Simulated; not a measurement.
Consider vertical energies of changing the electron count of CH6AlClFN, SMILES [CH3][Al-]([NH3+])([F])[Cl] (unnamed code's Python interface).

Script `ch6alclfn_ip.py`:
```python
'''Removing and adding an electron on CH6AlClFN at fixed geometry.'''

import dft
from ase import Atoms


def energy_of(molecule, charge=0, unpaired=0):
    calc = molecule.calculation().basis(gaussian='def2-SVPD').functional('cam_b3lyp')
    if charge:
        calc = calc.charge(charge)
    if unpaired:
        calc = calc.spin('collinear', total=unpaired)
    return calc.run(threads=1).report['free_energy_ev']

atoms = Atoms(['C', 'Al', 'N', 'F', 'Cl', 'H', 'H', 'H', 'H', 'H', 'H'], positions=[
    [1.5472, -0.335, 0.4767],
    [-0.1249, 0.6964, 0.1588],
    [-1.3905, -0.4124, -0.7451],
    [0.242, 2.1391, -0.8543],
    [-0.9669, 1.3468, 2.0957],
    [2.2829, 0.3073, 1.0027],
    [1.3184, -1.2238, 1.0998],
    [1.9686, -0.6626, -0.4956],
    [-2.2722, 0.1208, -0.9154],
    [-1.6064, -1.2517, -0.1622],
    [-0.9981, -0.725, -1.661],
])
geometry = dft.Crystal.molecule_from_ase(atoms)

# delta-SCF style differences, no relaxation
parent = energy_of(geometry, 0, 0)
cation = energy_of(geometry, 1, 1)
print(f'E(N)   = {parent:.5f} eV')
print(f'E(N-1) = {cation:.5f} eV  (1 unpaired)')
print(f'vertical ionisation energy {cation - parent:.3f} eV')
anion = energy_of(geometry, -1, 1)
print(f'E(N+1) = {anion:.5f} eV  (1 unpaired)')
print(f'vertical electron affinity {parent - anion:.3f} eV' + ('' if anion < parent else ' (unbound in this basis)'))
print(f'fundamental gap IP - EA = {cation + anion - 2 * parent:.3f} eV')
```

What does it cost to change the electron count at this fixed geometry?

At this unrelaxed geometry removing an electron costs 9.86 eV and adding one releases 0.02 eV.

What the script printed:

```console
$ python ch6alclfn_ip.py
E(N)   = -24455.73973 eV
E(N-1) = -24445.87981 eV  (1 unpaired)
vertical ionisation energy 9.860 eV
E(N+1) = -24455.76116 eV  (1 unpaired)
vertical electron affinity 0.021 eV
fundamental gap IP - EA = 9.838 eV
```

Notes:
- Total energies depend on the basis set; only differences at equal settings carry meaning.
- The geometry is a force-field or estimated start, not a minimum of this method, and the basis set is short of its limit. All parts are taken at fixed geometry, without zero-point energy. At an unrelaxed start these energies can be a whole eV from those at the minimum, and a small affinity can change sign.
- Hardware and time: 66 s on 1 thread of Arm Neoverse V1, with other jobs on the host, peak memory 0.78 GiB.
